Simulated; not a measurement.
# Ag⁴⁺ in [Kr] 4d6.75 5d0.25: an all-electron calculation

Aim: the levels, the sizes of the orbitals and the parts of the energy of the silver ion Ag4+.

Program: a radial shooting solver on a logarithmic mesh, Libxc functionals. Level of theory: scalar-relativistic Kohn-Sham, r2SCAN, spin-polarised, spherical densities, finite nucleus; open shells are filled with parallel spins first. These are calculated values, not measurements, unless marked.

## (1) What is computed

```
element            : silver (Z = 47)
charge             : +4
electrons          : 43
configuration      : [Kr] 4d6.75 5d0.25
nuclear rms radius : 4.5454 fm
```

In the logs a row gives level, spin channel, occupation and eigenvalue; Etot, Ekin, Encl (electron-nucleus), Eh (Hartree) and Exc are energies, all in hartree; err is the last residual, it the number of iterations.

## (2) Self-consistent calculation

The run's settings:

```text
Z 47
configuration [Kr] 4d6.75 5d0.25 5s0 5p0 4f0 6d0
relativity scalar-relativistic
functional r2scan,r2scan
spin polarised
nucleus finite rms 4.5454 fm
c 137.035999084
```

The run is started by

```sh
$ python run_ks.py task.json out
```

This one command runs every case of the session in turn.

What it wrote:

```text
1s      1   1.0000        -934.91487859
2s      1   1.0000        -140.11028593
2p      1   3.0000        -125.79809711
3s      1   1.0000         -27.71994401
3p      1   3.0000         -22.98471275
3d      1   5.0000         -15.54267298
4s      1   1.0000          -5.80766103
4p      1   3.0000          -4.40685390
4d      1   5.0000          -2.34600747
5d      1   0.2500          -0.83844358
5s      1   0.0000          -1.61403236
5p      1   0.0000          -1.27531486
4f      1   0.0000          -0.70024579
6d      1   0.0000          -0.46318877
1s      2   1.0000        -934.91536976
2s      2   1.0000        -140.07033521
2p      2   3.0000        -125.76860401
3s      2   1.0000         -27.71049958
3p      2   3.0000         -22.97082150
3d      2   5.0000         -15.51266341
4s      2   1.0000          -5.66859152
4p      2   3.0000          -4.26298043
4d      2   1.7500          -2.20296924
5d      2   0.0000          -0.77986199
5s      2   0.0000          -1.53399603
5p      2   0.0000          -1.20787159
4f      2   0.0000          -0.62849318
6d      2   0.0000          -0.43604453
Etot -5312.078222197407
Ekin 5519.057346165799
Encl -12746.487316199835
Eh 2063.0310687101282
Exc -147.6793208734988
err 1.2770952934943363e-06
it 12
```

Run time: 0.23 s. Hardware: 1 thread of Intel Xeon Platinum 8488C, shared host; peak memory 0.23 GiB.

Residual by iteration: 1.2e+01, 5.9e+00, 6.4e-01, 3.2e-01, 9.6e-03, 3.4e-03, 7.9e-04, 2.5e-05, 1.1e-05, 9.1e-06, 1.3e-06, 1.3e-06.

## (3) Shells

Sizes of the orbitals, from the radial functions (bohr):

```csv
level,occupation,energy (eV),<r>,outermost maximum (interpolated),90 % within,nodes
1s down,1,-25440,0.03112,0.0202,0.0558,0
1s up,1,-25440,0.03112,0.0202,0.0558,0
2s up,1,-3812.6,0.1349,0.114,0.208,1
2s down,1,-3811.5,0.1348,0.114,0.208,1
2p up,3,-3423.1,0.1177,0.0912,0.192,0
2p down,3,-3422.3,0.1177,0.0912,0.192,0
3s up,1,-754.30,0.3676,0.332,0.541,2
3s down,1,-754.04,0.3676,0.332,0.541,2
3p up,3,-625.45,0.3669,0.325,0.552,1
3p down,3,-625.07,0.3669,0.326,0.552,1
3d up,5,-422.94,0.3456,0.274,0.546,0
3d down,5,-422.12,0.3456,0.274,0.546,0
4s up,1,-158.03,0.9027,0.822,1.30,3
4s down,1,-154.25,0.9010,0.819,1.30,3
4p up,3,-119.92,0.9762,0.872,1.43,2
4p down,3,-116.00,0.9753,0.869,1.43,2
4d up,5,-63.838,1.181,0.992,1.80,1
4d down,1.75,-59.946,1.191,0.992,1.82,1
5s up,0,-43.920,2.164,1.98,3.09,4
5s down,0,-41.742,2.198,2.02,3.14,4
5p up,0,-34.703,2.495,2.28,3.58,3
5p down,0,-32.868,2.525,2.31,3.61,3
5d up,0.25,-22.815,3.317,3.05,4.74,2
4f up,0,-19.055,2.816,2.44,4.47,0
```

Radial density 4πr²ρ:

```csv
r (bohr),4πr²ρ (e/bohr)
0.00107,1.394
0.00165,3.015
0.00255,6.241
0.00396,12.49
0.00614,23.25
0.00954,38.66
0.0147,54.05
0.0228,60.16
0.0354,53.59
0.0546,55.37
0.0847,74.25
0.132,65.15
0.204,51.49
0.315,59.98
0.488,26.17
0.758,17.67
1.17,12.88
1.81,2.434
2.82,0.2096
4.37,0.04962
```

Electron localisation function: r (bohr), ELF and a bar.

```
  0.00107  1.00 ##############################
  0.00165  1.00 ##############################
  0.00255  1.00 ##############################
  0.00396  1.00 ##############################
  0.00614  1.00 ##############################
  0.00954  1.00 ##############################
   0.0147  0.99 ##############################
   0.0228  0.90 ###########################
   0.0354  0.48 ##############
   0.0546  0.36 ###########
   0.0847  0.72 ######################
    0.132  0.60 ##################
    0.204  0.34 ##########
    0.315  0.76 #######################
    0.488  0.38 ###########
    0.758  0.54 ################
     1.17  0.73 ######################
     1.81  0.22 #######
     2.82  0.01 
     4.37  0.01
```

Radial Coulomb (F) and exchange (G) integrals, eV:

```csv
integral,shells,value
F0,"5d, 5d",7.369
F2,"5d, 5d",4.021
F4,"5d, 5d",2.752
F0,"5d, 4d",9.366
F2,"5d, 4d",2.180
F4,"5d, 4d",0.983
G0,"5d, 4d",0.561
G2,"5d, 4d",0.681
G4,"5d, 4d",0.555
F0,"5d, 4p",9.553
```

X-ray form factor f at sin θ/λ (1/Å): 0.05: 42.54, 0.15: 39.42, 0.25: 34.80, 0.4: 27.91, 0.6: 21.68, 1: 15.27, 1.5: 9.67.

## (4) Summary of results

```
                        quantity                   value
                    total energy     -5312.07822 hartree
exchange-correlation share of it                  2.78 %
                            −T/E                  1.0390
          highest occupied level       5d up, -22.815 eV
    most extended occupied level  5d up, <r> = 3.32 bohr
 radius at density 0.001 e/bohr³               3.22 bohr
    maxima of the radial density                       4
```

5 principal shells are occupied and 4 maxima appear in the radial density; where shells overlap, one shows as a shoulder or not at all. −T/E is 1.039: with relativity the kinetic term as defined here no longer equals −E. This is not the tabulated ground configuration, so its levels and sizes aren't those of the ground state, and no measured value stands beside it.
